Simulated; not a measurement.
**Na3TlTe2: from a guess to a relaxed structure**

Where does this trial cell of Na3TlTe2 go when cell and atoms are let free?

Method: DFT PBE, scalar-relativistic, plane waves, PAW.

### Step 1. Starting point

It takes space group P6/mmm (No. 191, hexagonal). The conventional cell has a = 6.570 Å, b = 6.570 Å, c = 3.921 Å, α = 90.00°, β = 90.00°, γ = 120.00°. Around Na (site symmetry mmm) lie 4 Te at 2.73 Å. Around Tl (site symmetry 6/mmm) lie 6 Te at 3.79 Å and 12 Na at 3.83 Å and 2 Tl at 3.92 Å. Around Te (site symmetry -6m2) lie 6 Na at 2.73 Å and 3 Tl at 3.79 Å.

As a file:

```cif
data_structure
_symmetry_space_group_name_H-M 'P6/mmm'
_symmetry_Int_Tables_number 191
_cell_length_a 6.5700
_cell_length_b 6.5700
_cell_length_c 3.9207
_cell_angle_alpha 90.000
_cell_angle_beta 90.000
_cell_angle_gamma 120.000
_cell_volume 146.57
loop_
_atom_site_label
_atom_site_type_symbol
_atom_site_symmetry_multiplicity
_atom_site_Wyckoff_symbol
_atom_site_fract_x
_atom_site_fract_y
_atom_site_fract_z
_atom_site_occupancy
Na1 Na 3 g 0.50000 0.00000 0.50000 1
Tl1 Tl 1 a 0.00000 0.00000 0.00000 1
Te1 Te 2 c 0.33333 0.66667 0.00000 1
```

A structure generator made this guess: species swapped into a database cell of GdCo3B2 (P6/mmm, No. 191), with Tl on the Gd sites, Na on the Co sites and Te on the B sites. Lengths come from tabulated atomic sizes and are only a guess.

### Step 2. A first look at the guess

input.yaml

```yaml
crystal:
  lattice:
    - [6.57004428, 0.0, 0.0]
    - [-3.28502214, 5.68982525, 0.0]
    - [0.0, 0.0, 3.92072814]
  atoms:
    - { symbol: Na, position: [0.5, 0.0, 0.5] }
    - { symbol: Na, position: [0.5, 0.5, 0.5] }
    - { symbol: Na, position: [0.0, 0.5, 0.5] }
    - { symbol: Tl, position: [0.0, 0.0, 0.0] }
    - { symbol: Te, position: [0.33333333, 0.66666667, 0.0] }
    - { symbol: Te, position: [0.66666667, 0.33333333, 0.0] }
basis:
  ecutwfc: 420
kpoints:
  mp_grid: { grid: [3, 3, 4] }
hamiltonian:
  xc: pbe
scf:
  occupations: { method: gaussian, width: 0.1 }
  lower_state_search: "off"
output:
  forces: true
  stress: true
  eigenvalues: true
```

Started as:

```console
$ dft run input.yaml --threads 1 --pin off --max-ram 2048MiB --backend cpu --events-out ev --progress --plain --runs-dir out
```

The log of the run (excerpt; [...] marks lines left out):

```text
[...]
SCF converged after 6 iterations
Free energy (F): -29864.341421 eV
[...]
E sigma→0 (E₀):  -29864.334725 eV
Entropy (-TS):   -0.013391 eV (-2.232 meV/atom)
Fermi energy:    7.631015 eV
[...]
--- Forces (eV/Å), atoms counted from 1 ---
  atom   1  Na     0.00000000    -0.00000000     0.00000000
  atom   2  Na     0.00000000     0.00000000     0.00000000
  atom   3  Na     0.00000000     0.00000000     0.00000000
  atom   4  Tl    -0.00000000     0.00000000     0.00000000
  atom   5  Te     0.00000000    -0.00000000    -0.00000000
  atom   6  Te    -0.00000000     0.00000000     0.00000000
[...]
--- Stress (GPa, compression-positive) ---
       11.356172       0.000000      -0.000000
       -0.000000      11.356172      -0.000000
       -0.000000      -0.000000      20.163336
  P = ⅓ Tr σ = 14.2919 GPa (142.919 kbar)
--- Band table (eV; the first three rows and the last of 9) ---
[...]
```

It took 4.3 s on 1 thread of Arm Neoverse V1, shared host; peak memory 0.39 GiB.

From the probe: pressure 14.3 GPa, largest force 0.00 eV/Å, gap on this mesh none (metal). A guess like this is first relaxed loosely on the coarse mesh.

### Step 3. Rough relaxation on the coarse mesh

input.yaml: that of step 2 with these lines changed.

```diff
@@ -25 +25,6 @@
   eigenvalues: true
+relax:
+  adjacent_minimum: "off"
+  f_tol: 0.04
+  max_steps: 70
+  cell: { stress_tol: 0.4 }
```

Started as:

```console
$ dft run input.yaml --threads 1 --pin off --max-ram 2048MiB --backend cpu --events-out ev --progress --plain --runs-dir out
```

The log of the run:

```text
Warning: RAYON_NUM_THREADS=1 ignored (pool sized by the plan → 1); use --threads N
Engine: dft, aarch64-unknown-linux-gnu
Pseudopotentials: kind: paw
Pseudopotential: Na, paw, valence charge 9, recommended cutoff 420 eV (normal), Na.paw
Pseudopotential: Tl, paw, valence charge 13, recommended cutoff 420 eV (normal), Tl.paw
Pseudopotential: Te, paw, valence charge 16, recommended cutoff 420 eV (normal), Te.paw
Functional definition: PBE
  parameter kappa = 0.804
  parameter beta = 0.06672455060314922
  exchange = pbe_x(kappa = kappa, mu = beta*pi^2/3)
  correlation = pbe_c(beta = beta)
Crystal: 6 atoms, lattice volume = 146.566 Å³
Basis set: ecut = 420 eV, 2833 PW (Γ), exchange–correlation on 90×90×54 points (8 copies of the dense FFT grid, shifted against one another)
Bands: 44, of which v1, the nominal top of the filled ones, is band 36 counted from 1 (35 counted from 0)
Symmetry: 24 space group operations
Space group: P6/mmm (ITA 191), of the structure as read, at distance tolerance 5.3e-5 Å
k-points: 9 of 36
Non-local potential: Na, projectors of the file, l = 0: 3, l = 1: 2, l = 2: 1
Non-local potential: Tl, projectors of the file, l = 0: 2, l = 1: 2, l = 2: 2, l = 3: 1
Non-local potential: Te, projectors of the file, l = 0: 2, l = 1: 2, l = 2: 2, l = 3: 2
PAW form: soft (Blöchl's): semilocal exchange-correlation on the pseudo side does not see the compensation charge
PAW one-centre angular grid: Na, 110 points (default); XC on 64 Gauss nodes
PAW one-centre angular grid: Tl, 590 points (default); XC on 64 Gauss nodes
PAW one-centre angular grid: Te, 590 points (default); XC on 64 Gauss nodes
Initial density: superposition of atomic densities (neutral atoms: chi_scale 0, normalization atom), corrected by the library's trained network
Initial wavefunctions: pseudopotential atomic-orbital guess
Functional: x = pbe(κ = 0.804, μ = 0.2195149727645171), c = pbe(β = 0.06672455060314922)
SCF iter   1: F=—  HF=-29864.354873 eV  |F-HF|=—  |Δ(HF+E_count)|=         —  Δρ=2.75e-3  dr2=3.50e-2  ethr=1.77e-3  ⟨swp⟩=8.1  Hψ=1664  notcnv=0  defer=4
preconditioner: auto → LDOS  [insulator: Δε(μ)=0.100 eV  Ē_g=11.104 eV  σ=0.100 eV  W_gap=0.51  n_scr=32 (ndim 8)  ℏωp=16.2 eV  f_vac=0.032  D(μ)=2.14/eV (n_scr^D=8)  ε∞_Penn≈3.1  β→1.0]
SCF iter   2: F=—  HF=-29864.354567 eV  |F-HF|=—  |Δ(HF+E_count)|=   3.06e-4  Δρ=2.46e-3  dr2=4.32e-2  ethr=4.86e-5  ⟨swp⟩=2.8  Hψ=726  notcnv=0  defer=17
SCF iter   3: F=—  HF=-29864.342031 eV  |F-HF|=—  |Δ(HF+E_count)|=   1.25e-2  Δρ=6.30e-4  dr2=1.84e-3  ethr=4.86e-5  ⟨swp⟩=2.1  Hψ=553  notcnv=0  defer=17
SCF iter   4: F=—  HF=-29864.341489 eV  |F-HF|=—  |Δ(HF+E_count)|=   5.42e-4  Δρ=1.41e-4  dr2=1.99e-5  ethr=2.56e-6  ⟨swp⟩=2.0  Hψ=579  notcnv=0  defer=7
SCF iter   5: F=—  HF=-29864.341419 eV  |F-HF|=—  |Δ(HF+E_count)|=   6.98e-5  Δρ=3.07e-5  dr2=2.49e-6  ethr=2.77e-8  ⟨swp⟩=2.0  Hψ=702  notcnv=0  defer=7
SCF iter   6: F=-29864.341421 eV  HF=-29864.341421 eV  |F-HF|=7.22e-8  |Δ(HF+E_count)|=   1.49e-6  Δρ=8.27e-6  dr2=7.33e-8  ethr=1.39e-10  ⟨swp⟩=10.1  Hψ=2135  notcnv=0
SCF 1 converged in 6 iterations: F = -29864.341421 eV  dr2 = 7.33e-8
relax step   1: F+E_penalty+E_count = -29864.34142076 eV  Δ(F+E_penalty+E_count) = +0.000e0 eV  max|allowed force component| = 1.947e-17 eV/Å  Δτ_max = 0.0000 Å  P = +14.292 GPa  Ω = 146.566 Å³  (6 SCF iters, dr2 threshold 1.00e-7 eV, accepted)
Crystal: 6 atoms, lattice volume = 162.041 Å³
Basis set: ecut = 420 eV, 3205 PW (Γ), exchange–correlation on 90×90×54 points (8 copies of the dense FFT grid, shifted against one another)
Initial density: handed on by an earlier stage of this run
Initial wavefunctions: those handed on with the density
iter 1 solved again at ethr=1.20e-5 eV; its pass at ethr=3.10e-3 eV (dr2=8.65e-3 eV) is discarded
SCF iter   1: F=—  HF=-29865.505311 eV  |F-HF|=—  |Δ(HF+E_count)|=         —  Δρ=2.47e-3  dr2=9.28e-3  ethr=1.20e-5  ⟨swp⟩=2.0  Hψ=2084  notcnv=0
preconditioner: auto → LDOS  [metal: Δε(μ)=0.072 eV  Ē_g=10.855 eV  σ=0.100 eV  W_gap=0.39  n_scr=32 (ndim 8)  ℏωp=15.4 eV  f_vac=0.053  D(μ)=1.45/eV (n_scr^D=6)  β→1.0]
SCF iter   2: F=—  HF=-29865.504359 eV  |F-HF|=—  |Δ(HF+E_count)|=   9.52e-4  Δρ=1.62e-3  dr2=3.14e-3  ethr=1.20e-5  ⟨swp⟩=2.0  Hψ=734  notcnv=0
SCF iter   3: F=—  HF=-29865.502443 eV  |F-HF|=—  |Δ(HF+E_count)|=   1.92e-3  Δρ=3.02e-4  dr2=1.48e-4  ethr=4.36e-6  ⟨swp⟩=2.0  Hψ=718  notcnv=0
SCF iter   4: F=—  HF=-29865.502241 eV  |F-HF|=—  |Δ(HF+E_count)|=   2.01e-4  Δρ=7.50e-5  dr2=7.83e-6  ethr=2.05e-7  ⟨swp⟩=2.1  Hψ=586  notcnv=0
SCF iter   5: F=-29865.502239 eV  HF=-29865.502239 eV  |F-HF|=6.68e-8  |Δ(HF+E_count)|=   1.81e-6  Δρ=1.51e-5  dr2=5.08e-7  ethr=8.33e-10  ⟨swp⟩=5.2  Hψ=1941  notcnv=0
SCF 2 converged in 5 iterations: F = -29865.502239 eV  dr2 = 5.08e-7
relax step   2: F+E_penalty+E_count = -29865.50223939 eV  Δ(F+E_penalty+E_count) = -1.161e0 eV  max|allowed force component| = 2.602e-17 eV/Å  Δτ_max = 0.0000 Å  P = +8.088 GPa  Ω = 162.041 Å³  energy of the carried Pulay correction = -2.069e-3 eV  (5 SCF iters, dr2 threshold 6.00e-7 eV, accepted)
Crystal: 6 atoms, lattice volume = 176.627 Å³
Basis set: ecut = 420 eV, 3495 PW (Γ), exchange–correlation on 90×90×54 points (8 copies of the dense FFT grid, shifted against one another)
iter 1 solved again at ethr=1.68e-5 eV; its pass at ethr=3.10e-3 eV (dr2=1.21e-2 eV) is discarded
SCF iter   1: F=—  HF=-29866.129150 eV  |F-HF|=—  |Δ(HF+E_count)|=         —  Δρ=2.12e-3  dr2=1.31e-2  ethr=1.68e-5  ⟨swp⟩=2.6  Hψ=2104  notcnv=0
preconditioner: auto → Resta (q_TF=auto, 2.349 Å⁻¹)  ε∞=2.9  [insulator: Δε(μ)=0.187 eV  Ē_g=10.602 eV  σ=0.100 eV  W_gap=0.79  n_scr=44 (ndim 8)  ℏωp=14.8 eV  f_vac=0.068  D(μ)=0.97/eV (n_scr^D=0)  ε∞_Penn≈2.9]
SCF iter   2: F=—  HF=-29866.124895 eV  |F-HF|=—  |Δ(HF+E_count)|=   4.25e-3  Δρ=1.02e-3  dr2=3.73e-3  ethr=1.68e-5  ⟨swp⟩=2.1  Hψ=569  notcnv=0
SCF iter   3: F=—  HF=-29866.123676 eV  |F-HF|=—  |Δ(HF+E_count)|=   1.22e-3  Δρ=2.17e-4  dr2=1.67e-4  ethr=5.18e-6  ⟨swp⟩=2.0  Hψ=469  notcnv=0
SCF iter   4: F=—  HF=-29866.123492 eV  |F-HF|=—  |Δ(HF+E_count)|=   1.83e-4  Δρ=6.89e-5  dr2=1.01e-5  ethr=2.32e-7  ⟨swp⟩=2.0  Hψ=603  notcnv=0
SCF iter   5: F=-29866.123502 eV  HF=-29866.123502 eV  |F-HF|=1.11e-7  |Δ(HF+E_count)|=   1.00e-5  Δρ=1.40e-5  dr2=5.04e-7  ethr=8.33e-10  ⟨swp⟩=6.1  Hψ=1899  notcnv=0
SCF 3 converged in 5 iterations: F = -29866.123502 eV  dr2 = 5.04e-7
relax step   3: F+E_penalty+E_count = -29866.12350232 eV  Δ(F+E_penalty+E_count) = -6.213e-1 eV  max|allowed force component| = 1.503e-17 eV/Å  Δτ_max = 0.0000 Å  P = +4.167 GPa  Ω = 176.627 Å³  energy of the carried Pulay correction = -3.838e-3 eV  (5 SCF iters, dr2 threshold 6.00e-7 eV, accepted)
[... 10 lines left out ...]
relax step   4: F+E_penalty+E_count = -29866.42110844 eV  Δ(F+E_penalty+E_count) = -2.976e-1 eV  max|allowed force component| = 9.830e-18 eV/Å  Δτ_max = 0.0000 Å  P = +1.026 GPa  Ω = 194.580 Å³  energy of the carried Pulay correction = -5.812e-3 eV  (5 SCF iters, dr2 threshold 6.00e-7 eV, accepted)
[... 10 lines left out ...]
relax step   5: F+E_penalty+E_count = -29866.44623364 eV  Δ(F+E_penalty+E_count) = -2.513e-2 eV  max|allowed force component| = 7.517e-18 eV/Å  Δτ_max = 0.0000 Å  P = +0.125 GPa  Ω = 201.941 Å³  energy of the carried Pulay correction = -6.564e-3 eV  (5 SCF iters, dr2 threshold 6.00e-7 eV, accepted)
[... 13 lines left out ...]
relax step   6: F+E_penalty+E_count = -29866.48607004 eV  Δ(F+E_penalty+E_count) = -3.984e-2 eV  max|allowed force component| = 2.313e-18 eV/Å  Δτ_max = 0.0000 Å  P = +0.553 GPa  Ω = 201.941 Å³  stress off target by 7.59e-1 GPa  SCF on the basis re-selected at this cell (its energy is not comparable with the rows above)  (8 SCF iters)
[... 10 lines left out ...]
relax step   7: F+E_penalty+E_count = -29866.49494049 eV  Δ(F+E_penalty+E_count) = -8.870e-3 eV  max|allowed force component| = 1.503e-17 eV/Å  Δτ_max = 0.0000 Å  P = +0.105 GPa  Ω = 206.309 Å³  energy of the carried Pulay correction = -4.088e-4 eV  (4 SCF iters, dr2 threshold 6.00e-7 eV, accepted)
Basis set: ecut = 420 eV, 4011 PW (Γ), exchange–correlation on 100×100×64 points (8 copies of the dense FFT grid, shifted against one another)
iter 1 solved again at ethr=2.62e-7 eV; its pass at ethr=3.10e-3 eV (dr2=1.89e-4 eV) is discarded
SCF iter   1: F=—  HF=-29866.490802 eV  |F-HF|=—  |Δ(HF+E_count)|=         —  Δρ=2.55e-4  dr2=1.45e-5  ethr=2.62e-7  ⟨swp⟩=3.4  Hψ=2682  notcnv=0
preconditioner: auto → LDOS  [metal: Δε(μ)=0.087 eV  Ē_g=10.151 eV  σ=0.100 eV  W_gap=0.42  n_scr=44 (ndim 8)  ℏωp=13.7 eV  f_vac=0.097  D(μ)=2.34/eV (n_scr^D=8)  β→1.0]
SCF iter   2: F=—  HF=-29866.495361 eV  |F-HF|=—  |Δ(HF+E_count)|=   4.56e-3  Δρ=3.14e-5  dr2=1.03e-5  ethr=2.01e-8  ⟨swp⟩=2.1  Hψ=550  notcnv=0
SCF iter   3: F=—  HF=-29866.495360 eV  |F-HF|=—  |Δ(HF+E_count)|=   1.48e-6  Δρ=1.93e-5  dr2=1.36e-6  ethr=1.43e-8  ⟨swp⟩=1.0  Hψ=396  notcnv=0
SCF iter   4: F=—  HF=-29866.495367 eV  |F-HF|=—  |Δ(HF+E_count)|=   7.68e-6  Δρ=4.59e-6  dr2=5.33e-8  ethr=1.88e-9  ⟨swp⟩=2.0  Hψ=467  notcnv=0
SCF iter   5: F=—  HF=-29866.495367 eV  |F-HF|=—  |Δ(HF+E_count)|=   5.18e-8  Δρ=1.46e-6  dr2=9.33e-9  ethr=7.41e-11  ⟨swp⟩=2.6  Hψ=630  notcnv=0
SCF iter   6: F=-29866.495367 eV  HF=-29866.495367 eV  |F-HF|=5.06e-10  |Δ(HF+E_count)|=   1.01e-9  Δρ=3.72e-7  dr2=5.85e-10  ethr=5.33e-12  ⟨swp⟩=5.7  Hψ=1355  notcnv=0
SCF 8 converged in 6 iterations: F = -29866.495367 eV  dr2 = 5.85e-10
relax step   8: F+E_penalty+E_count = -29866.49536734 eV  Δ(F+E_penalty+E_count) = -4.268e-4 eV  max|allowed force component| = 1.388e-17 eV/Å  Δτ_max = 0.0000 Å  P = +0.102 GPa  Ω = 206.309 Å³  stress off target by 1.51e-1 GPa  SCF on the basis re-selected at this cell (its energy is not comparable with the rows above)  (6 SCF iters)
basis re-selected at this cell: Δ(F+E_penalty+E_count) = -4.268e-4 eV, ΔP = -0.003 GPa vs the last step (what re-selecting the basis moved, of the pressure what is left beyond the Pulay correction that the steps carried, after the strain that the cell walked since its last selection, with what the two solves' SCF thresholds leave and, on support functions, any second-order correction that the steps lacked; it is no measure of the basis error at this ecutwfc). The dense FFT grid was sized anew with the basis: this SCF ran on 50×50×32 points, the steps before it on 48×48×32, so part of this shift can come from that change (see relax.cell in the input reference). This SCF's stress stands 1.51e-1 GPa from its target on what of the cell is left free (relax.cell.stress_tol is 4.00e-1 GPa) and its largest allowed force component is 1.39e-17 eV/Å (relax.f_tol is 4.00e-2 eV/Å): within both
SCF converged after 6 iterations
Free energy (F): -29866.495367 eV
Harris-Foulkes:  -29866.495367 eV  (|F-HF|=5.06e-10)
Internal energy: -29866.483776 eV  (E = F + TS)
E sigma→0 (E₀):  -29866.489572 eV
Entropy (-TS):   -0.011591 eV (-1.932 meV/atom)
Fermi energy:    4.346080 eV
--- Per-component energies (eV) ---
  E_band       = -1313.939745
  E_kinetic    = 1054.815244
  E_local      = -8441.044870  (includes V_loc(G=0)·N_el)
  E_nonlocal   = 43.347307
  E_hartree    = 3840.066732
  E_xc         = -595.915370
  E_vxc        = -499.899368  (∫ρ·V_xc dr)
  E_paw        = -20277.636238  (= ΣΔE_a)
  E_vpaw       = -1151.290597  (= ΣTr[D̂ρ^β])
  E_aug_tail   = -0.000411  (compensation charges beyond the density's cutoff)
  E_ewald      = -5490.116170
  E_smearing   = -0.011591  (= −TS)
  E_closure    = -0.000000  (closes the sum)
  Σ components = -29866.495367   (vs F -29866.495367, Δ=0.00e0)
--- Forces (eV/Å), atoms counted from 1 ---
  atom   1  Na    -0.00000000    -0.00000000    -0.00000000
  atom   2  Na    -0.00000000    -0.00000000     0.00000000
  atom   3  Na    -0.00000000    -0.00000000    -0.00000000
  atom   4  Tl    -0.00000000     0.00000000     0.00000000
  atom   5  Te    -0.00000000     0.00000000    -0.00000000
  atom   6  Te    -0.00000000    -0.00000000     0.00000000
  max |Σ_I F_I| component: 3.47e-18 eV/Å
--- Stress (GPa, compression-positive) ---
        0.151187       0.000000       0.000000
        0.000000       0.151187      -0.000000
        0.000000      -0.000000       0.004095
  P = ⅓ Tr σ = 0.1022 GPa (1.022 kbar)
--- Band table (eV; the first three rows and the last of 9) ---
  k-point 0: bands = ["-47.4154", "-47.4138", "-47.4138", "-31.0921", "-31.0921", "-31.0912", "-31.0912", "-31.0726", "-31.0726", "-31.0721", "-31.0721", "-31.0598", "-31.0590", "-19.3867", "-19.3867", "-19.3721", "-19.3541", "-19.3164", "-19.3164", "-19.3056", "-19.2993", "-19.2993", "-7.2369", "-7.2054", "-7.2054", "-7.1691", "-7.1691", "-5.7193", "-5.0947", "-1.4054", "2.2539", "2.2539", "3.1704", "3.1704", "3.4520", "3.9767", "6.5918", "6.7424", "6.7424", "7.7390", "9.0018", "9.8570", "11.0267", "11.0267"]
  k-point 1: bands = ["-47.4154", "-47.4138", "-47.4138", "-31.0921", "-31.0921", "-31.0912", "-31.0912", "-31.0725", "-31.0725", "-31.0722", "-31.0722", "-31.0595", "-31.0587", "-19.3865", "-19.3865", "-19.3720", "-19.3535", "-19.3160", "-19.3160", "-19.3078", "-19.3009", "-19.3009", "-7.2158", "-7.2118", "-7.2118", "-7.1684", "-7.1684", "-5.5941", "-5.0276", "-1.2145", "2.1505", "2.4582", "2.4582", "3.1094", "3.3722", "3.3722", "5.6983", "6.9203", "6.9203", "8.7918", "8.7918", "8.8817", "9.0471", "9.0471"]
  k-point 2: bands = ["-47.4154", "-47.4138", "-47.4138", "-31.0921", "-31.0921", "-31.0912", "-31.0912", "-31.0725", "-31.0725", "-31.0723", "-31.0723", "-31.0592", "-31.0583", "-19.3864", "-19.3864", "-19.3719", "-19.3529", "-19.3157", "-19.3157", "-19.3101", "-19.3024", "-19.3024", "-7.2182", "-7.2182", "-7.1948", "-7.1676", "-7.1676", "-5.4576", "-4.9567", "-0.9812", "1.2951", "2.4776", "2.6988", "2.6988", "3.6131", "3.6131", "4.6485", "7.3306", "7.3306", "7.7194", "7.7194", "7.7791", "7.7791", "10.4619"]
  k-point 8: bands = ["-47.4146", "-47.4146", "-47.4138", "-31.0925", "-31.0916", "-31.0916", "-31.0908", "-31.0726", "-31.0724", "-31.0724", "-31.0723", "-31.0588", "-31.0588", "-19.3852", "-19.3790", "-19.3790", "-19.3345", "-19.3345", "-19.3169", "-19.3062", "-19.3062", "-19.3024", "-7.2185", "-7.2185", "-7.1918", "-7.1690", "-7.1690", "-5.2093", "-5.2093", "-1.1881", "1.8823", "1.8823", "2.7800", "3.1400", "3.1400", "4.0184", "4.5764", "7.2081", "7.2081", "7.6814", "7.6814", "8.3826", "10.3067", "10.4197"]
--- Relaxed structure (6 steps of the walk, 6 accepted, 2 SCFs on fresh bases) ---
  F+E_penalty+E_count = -29866.49536734 eV   max|allowed force component| = 1.388e-17 eV/Å   (the final SCF, on the basis selected at the relaxed cell)
  cell:  # Å, volume = 206.3091 Å³
    - [7.2034356479314665, -6.1598045812493686e-33, -3.250359290415708e-17]
    - [-3.6017178239657333, 6.238358265635067, 1.625179645207854e-17]
    - [-1.9396787285531228e-17, 1.909565825781769e-34, 4.591010982169133]
  atoms:
    - { symbol: Na, position: [0.49999999999999994, 1.2631546449008416e-34, 0.5] }
    - { symbol: Na, position: [0.49999999999999994, 0.49999999999999994, 0.5] }
    - { symbol: Na, position: [1.34635667156277e-18, 0.49999999999999994, 0.5] }
    - { symbol: Tl, position: [5.988088853365102e-35, 1.472064380310122e-35, -6.396060099576865e-38] }
    - { symbol: Te, position: [0.3333333333333333, 0.6666666666666666, 1.9357370120565944e-34] }
    - { symbol: Te, position: [0.6666666666666666, 0.3333333333333333, 0.0] }
```

It took 37 s on 1 thread of Arm Neoverse V1, shared host; peak memory 0.46 GiB.

Step by step:

```
step  E - E(step 1) (eV/cell)  largest force component (eV/Å)  pressure (GPa)  volume (Å³)
   1                   0.0000                          0.0000           14.29       146.57
   2                  -1.1608                          0.0000            8.09       162.04
   3                  -1.7821                          0.0000            4.17       176.63
   4                  -2.0797                          0.0000            1.03       194.58
   5                  -2.1048                          0.0000            0.12       201.94
   6                  -2.1446                          0.0000            0.55       201.94
   7                  -2.1535                          0.0000            0.11       206.31
   8                  -2.1539                          0.0000            0.10       206.31
```

Step 1 is the start. Steps 6, 8 each repeat the geometry before them on a plane-wave basis chosen anew, so the energy can jump there without any move.

|  | before | after | change |
| --- | --- | --- | --- |
| a (Å) | 6.570 | 7.203 | +9.6 % |
| b (Å) | 6.570 | 7.203 | +9.6 % |
| c (Å) | 3.921 | 4.591 | +17.1 % |
| volume (Å³/atom) | 24.43 | 34.38 | +40.8 % |
| shortest distance (Å) | 2.728 | 3.097 | +13.6 % |
| space group (0.01 Å) | P6/mmm | P6/mmm | same |

The run keeps the 24 symmetry operations of the start, so it could not have lowered the symmetry.

(Part 1 of 2 ends here.)
